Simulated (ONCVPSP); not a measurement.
# Pseudopotential generation for nitrogen: ONCV, PBE

Do these settings give a usable potential? It is generated, then checked for transferability, scattering, ghosts and hardness.

The numbers are computed with ONCVPSP 4.0.1.1 (patched build) (PBE, scalar-relativistic, spin-unpolarised reference atom).

**1. Starting point**

Typed settings, in words:

| Quantity | Value |
| --- | --- |
| element | nitrogen (N, Z = 7) |
| type | optimised norm-conserving Vanderbilt (ONCV) |
| frozen core | [He] |
| valence charge | 5 |
| reference configuration | 2s2 2p3 |
| partial waves | 2s: rc 1.05 bohr, ncon 4, nbas 7, qcut 4.8 1/bohr, local; 2p: rc 2.50 bohr, ncon 4, nbas 8, qcut 7 1/bohr, 1 projector |
| local potential | the s channel |
| core correction | Teter function, fcfact 3.5, rcfact 1.15 |

**2. Generating the potential**

N.dat

```
# ATOM AND REFERENCE CONFIGURATION
# atsym  z   nc   nv     iexc    psfile
  N 7.00    1    2        4      upf
#
#   n    l    f
    1    0    2.00
    2    0    2.00
    2    1    3.00
#
# PSEUDOPOTENTIAL AND OPTIMIZATION
# lmax
    1
#
#   l,   rc,      ep,       ncon, nbas, qcut
    0    1.05    0.00    4    7    4.80
    1    2.50    0.00    4    8    7.00
#
# LOCAL POTENTIAL
# lloc, lpopt,  rc(5),   dvloc0
    0    5    1.05    0.00
#
# VANDERBILT-KLEINMAN-BYLANDER PROJECTORs
# l, nproj, debl
    0    0    1.20
    1    1    1.50
#
# MODEL CORE CHARGE
# icmod, fcfact, rcfact
    3    3.50    1.15
#
# LOG DERIVATIVE ANALYSIS
# epsh1, epsh2, depsh
   -2.00    5.00    0.02
#
# OUTPUT GRID
# rlmax, drl
    6.00    0.01
#
# TEST CONFIGURATIONS
# ncnf
    4
# nvcnf
#   n    l    f
    2
    2    0    2.00
    2    1    2.00
#
    2
    2    0    2.00
    2    1    1.00
#
    2
    2    0    2.00
    2    1    0.00
#
    2
    2    0    1.00
    2    1    4.00
#
```

Command:

```console
$ oncvpsp.x < N.dat > N.out
```

What the program wrote to N.out (without the consistency checks and plot data):

```text
ONCVPSP  (Optimized Norm-Conservinng Vanderbilt PSeudopotential)
scalar-relativistic version 4.0.1.1, modified

#   n    l    f        energy (Ha)
    1    0    2.00    -1.4138222E+01
    2    0    2.00    -6.8290674E-01
    2    1    3.00    -2.6054783E-01

Reference configufation results
  iterations    23
  all-electron total energy (Ha)   -5.44530351D+01

Begin loop to  construct optimized pseudo wave functions
and semi-local pseudopoentials for all angular momenta

Calculating optimized projector #   1

 for l=   0

    Fraction of norm inside rc  0.371724
    Optimizing pswf for qcut=   4.82 a_B^-1,  ecut=  11.61 Ha
    Residual kinetic energy error=  1.89D-02 Ha

    Energy error per electron        Cutoff
         Ha          eV             Ha
         0.01000     0.27211       15.55
         0.00100     0.02721       88.98
         0.00010     0.00272      111.10
         0.00001     0.00027      151.16

Calculating optimized projector #   1

 for l=   1

    Fraction of norm inside rc  0.886720
    Optimizing pswf for qcut=   7.01 a_B^-1,  ecut=  24.56 Ha
    Residual kinetic energy error=  1.57D-09 Ha

    Energy error per electron        Cutoff
         Ha          eV             Ha
         0.01000     0.27211       10.38
         0.00100     0.02721       13.60
         0.00010     0.00272       16.33
         0.00001     0.00027       18.63

Construct Vanderbilt / Kleinmman-Bylander projectors

Model core correction analysis
  based on d2Exc/dn_idn_j

d2excae - all-electron derivatives

   -5.195951D-02   -4.408260D-02
   -4.408555D-02   -4.150166D-02

d2excps - pseudofunction derivatives with no core correction

   -5.171359D-02   -4.507430D-02
   -4.507558D-02   -4.221148D-02

rms 2nd derivative error    7.949730E-04

rmatch, rhocmatch    0.4805    4.2496

Teter function model core charge with specified parameters

d2excps - pseudofunction derivatives with core correction

   -5.031096D-02   -4.533363D-02
   -4.533483D-02   -4.250559D-02

rms 2nd derivative error    1.308755E-03

Pseudoatom total energy   -9.460513

Diagnostic tests using Vanderbilt-Kleinman-Bylander pseudopotentials
  1 or more projectors used as specified by nproj input data

   l    rcore       rmatch      e in        delta e   norm test  slope test

   0   1.0519859   1.0839265  -0.6829067  -0.0000103   0.9999988   1.0000582

   1   2.5044775   2.5805188  -0.2605478  -0.0000002   0.9999989   1.0000010

 Testing for bound ghosts
   n   l    E NL Schr. Eq   E Basis Diag.   E Cutoff

   2   1       -0.260548       -0.257095     35.52

 Testing for highly-localized positive-energy ghosts
       l    <radius>/rc     E Basis Diag.   E Cutoff

Test configuration 0

   n   l     f        eae           eps        diff
   1   0  2.0000  -14.13822183
   2   0  2.0000   -0.68290674   -0.68291699   -1.03D-05
   2   1  3.0000   -0.26054783   -0.26054803   -2.01D-07

    Total energies and differences
      AE_ref= -5.44530351D+01  AE_tst= -5.44530351D+01  dif=  0.00D+00
      PS_ref= -9.46051346D+00  PS_tst= -9.46051346D+00  dif=  1.07D-14
      PSP excitation error= -1.07D-14

Test configuration 1

   n   l     f        eae           eps        diff
   1   0  2.0000  -14.76144207
   2   0  2.0000   -1.19296401   -1.19163435    1.33D-03
   2   1  2.0000   -0.76027961   -0.75078100    9.50D-03

    Total energies and differences
      AE_ref= -5.44530351D+01  AE_tst= -5.39535657D+01  dif=  4.99D-01
      PS_ref= -9.46051346D+00  PS_tst= -8.96427052D+00  dif=  4.96D-01
      PSP excitation error=  3.23D-03

Test configuration 2

   n   l     f        eae           eps        diff
   1   0  2.0000  -15.57681778
   2   0  2.0000   -1.80659260   -1.78964169    1.70D-02
   2   1  1.0000   -1.37852229   -1.33317123    4.54D-02

    Total energies and differences
      AE_ref= -5.44530351D+01  AE_tst= -5.28932188D+01  dif=  1.56D+00
      PS_ref= -9.46051346D+00  PS_tst= -7.92845058D+00  dif=  1.53D+00
      PSP excitation error=  2.78D-02

Test configuration 3

   n   l     f        eae           eps        diff
   1   0  2.0000  -16.56788995
   2   0  2.0000   -2.50354763   -2.44573737    5.78D-02

    Total energies and differences
      AE_ref= -5.44530351D+01  AE_tst= -5.11629894D+01  dif=  3.29D+00
      PS_ref= -9.46051346D+00  PS_tst= -6.27840040D+00  dif=  3.18D+00
      PSP excitation error=  1.08D-01

Test configuration 4

   n   l     f        eae           eps        diff
   1   0  2.0000  -14.16868230
   2   0  1.0000   -0.69934346   -0.70485197   -5.51D-03
   2   1  4.0000   -0.27594888   -0.27974254   -3.79D-03

    Total energies and differences
      AE_ref= -5.44530351D+01  AE_tst= -5.40301448D+01  dif=  4.23D-01
      PS_ref= -9.46051346D+00  PS_tst= -9.03674739D+00  dif=  4.24D-01
      PSP excitation error= -8.76D-04
```

Run time: 2 s. Hardware: 1 thread of Neoverse-N1, shared host.

All-electron and pseudo partial waves u(r) = r·R(r), from the program's wave files:

```
r (bohr)   2p AE   2p PS
   0.125  0.1050  0.0333
   0.250  0.2882  0.1270
   0.375  0.4593  0.2643
   0.500  0.5927  0.4219
   0.625  0.6871  0.5750
   0.750  0.7459  0.7029
   0.875  0.7748  0.7923
   1.000  0.7805  0.8389
   1.125  0.7694  0.8460
   1.250  0.7466  0.8225
   1.375  0.7159  0.7792
   1.500  0.6805  0.7264
   1.625  0.6424  0.6716
   1.750  0.6033  0.6194
   1.875  0.5641  0.5718
   2.000  0.5258  0.5287
   2.125  0.4887  0.4896
   2.250  0.4533  0.4534
   2.375  0.4197  0.4197
   2.500  0.3881  0.3881
   2.625  0.3584  0.3584
   2.750  0.3307  0.3307
   2.875  0.3049  0.3049
   3.000  0.2810  0.2810
   3.125  0.2587  0.2587
   3.250  0.2381  0.2381
```

Densities times 4π (e/bohr³); a dash where the program caps the true core:

```
r (bohr)  pseudo valence  true core  model core
   0.125            2.06          –       12.64
   0.375           3.594      16.35        3.22
   0.625           4.627     0.6981      0.1202
   0.875            4.42    0.03275   0.0002032
   1.125           2.929   0.001632    1.97e-06
   1.375           1.636   8.49e-05   2.385e-08
   1.625          0.8591  4.572e-06   1.157e-07
   1.875          0.4535  2.391e-07           0
   2.125          0.2463          0           0
   2.375           0.137          0           0
   2.625         0.07748          0           0
   2.875         0.04451          0           0
   3.125         0.02597          0           0
```

**3. Transferability, from the output's test configurations**

The tests as a table, with energies relative to 2s2 2p3.

| valence configuration | charge | ΔE all-electron (eV) | error AE − PS (meV) |
| --- | --- | --- | --- |
| 2s2 2p2 | +1 | 13.591 | +88 |
| 2s2 2p1 | +2 | 42.446 | +756 |
| 2s2 2p0 | +3 | 89.529 | +2939 |
| 2s1 2p4 | 0 | 11.507 | -24 |

**4. Logarithmic derivatives**

Taken from the files of the generation run. The phase is arctan(r·R′/R) of the radial function R, unwrapped, with energies in Ha. A pole is an energy at which the radial function vanishes at the test radius. The pseudo phase is shifted by a multiple of π to meet the all-electron one at the reference energy. Levels narrower than the energy grid can be missing from the poles. The last column is the largest difference on the grid between −0.5 and +0.5 Ha.

| channel | radius (bohr) | reference (Ha) | poles AE | poles PS | window around the reference with phases within 0.05 rad (Ha) | largest difference near zero (rad) |
| --- | --- | --- | --- | --- | --- | --- |
| s | 1.06 | -0.68 | 3.86 | 3.32 | below 3.9 | 0.004 |
| p | 2.53 | -0.26 | -0.12, 2.26 | -0.11, 2.66 | below 0.4 | 0.050 |

Phases (rad) along the scan:

```
E (Ha)    p AE    p PS    s AE    s PS
 -1.98   1.317   1.317  -0.028  -0.039
 -1.62   1.280   1.280  -0.286  -0.292
 -1.26   1.220   1.220  -0.530  -0.532
 -0.90   1.098   1.101  -0.738  -0.739
 -0.54   0.614   0.621  -0.905  -0.905
 -0.18  -1.448  -1.447  -1.036  -1.037
  0.18  -1.919  -1.901  -1.138  -1.141
  0.54  -2.577  -2.441  -1.219  -1.224
  0.90  -3.929  -3.708  -1.285  -1.292
  1.26  -4.402  -4.309  -1.339  -1.349
  1.62  -4.568  -4.506  -1.385  -1.398
  1.98  -4.659  -4.605  -1.424  -1.441
  2.34  -4.727  -4.668  -1.458  -1.479
  2.70  -4.793  -4.717  -1.489  -1.514
  3.06  -4.880  -4.763  -1.516  -1.547
  3.42  -5.053  -4.812  -1.542  -1.579
  3.78  -5.754  -4.878  -1.565  -1.611
  4.14  -7.257  -4.992  -1.588  -1.644
  4.50  -7.591  -5.284  -1.610  -1.678
  4.86  -7.702  -6.465  -1.631  -1.716
```

**5. Convergence and ghost test**

From the same output: the cutoffs (Ha) at which the residual kinetic energy of the hardest occupied pseudo-wave falls to 1 and 0.1 mHa per electron are 89 Ha and 111 Ha.

The program's own ghost test: no bound ghost flagged; no localised positive-energy state flagged.

Cutoff (Ha) at which the first wave of each channel reaches a given error (Ha per electron):

```
  error      s     p
1.0e-02   15.6  10.4
3.2e-03   45.2  12.1
1.0e-03   89.0  13.6
3.2e-04  101.5  15.1
1.0e-04  111.1  16.3
3.2e-05  119.4  17.6
1.0e-05  151.2  18.6
```

**6. What came out**

```
                                                quantity                   value
  cutoffs for 1 and 0.1 mHa per electron, occupied waves        89 Ha and 111 Ha
                                            bound ghosts              none found
                                          GHOST(+) flags      none at low energy
                            largest test error (AE − PS)  +2939 meV, for 2s2 2p0
largest phase difference near zero energy, channels read               0.050 rad
 rms error of d²Exc/dn², without and with the model core       0.79 and 1.31 mHa
```

The worst unpolarised test, 2s2 2p0, is off by 2939 meV on 89.5 eV; by total energies transferability rates as poor. That test lies far up in energy; among those under 40 eV, nearer to bonding, the largest error is 88 meV. It counts as very hard, with 89 Ha needed at the looser tolerance. At the looser tolerance the 2s wave is the slowest; 2p needs 14 Ha. No bound ghost shows below the valence levels. Of the channels read, p scatters worst near zero energy, by up to 0.05 rad. All of this concerns the isolated atom, not yet a solid.
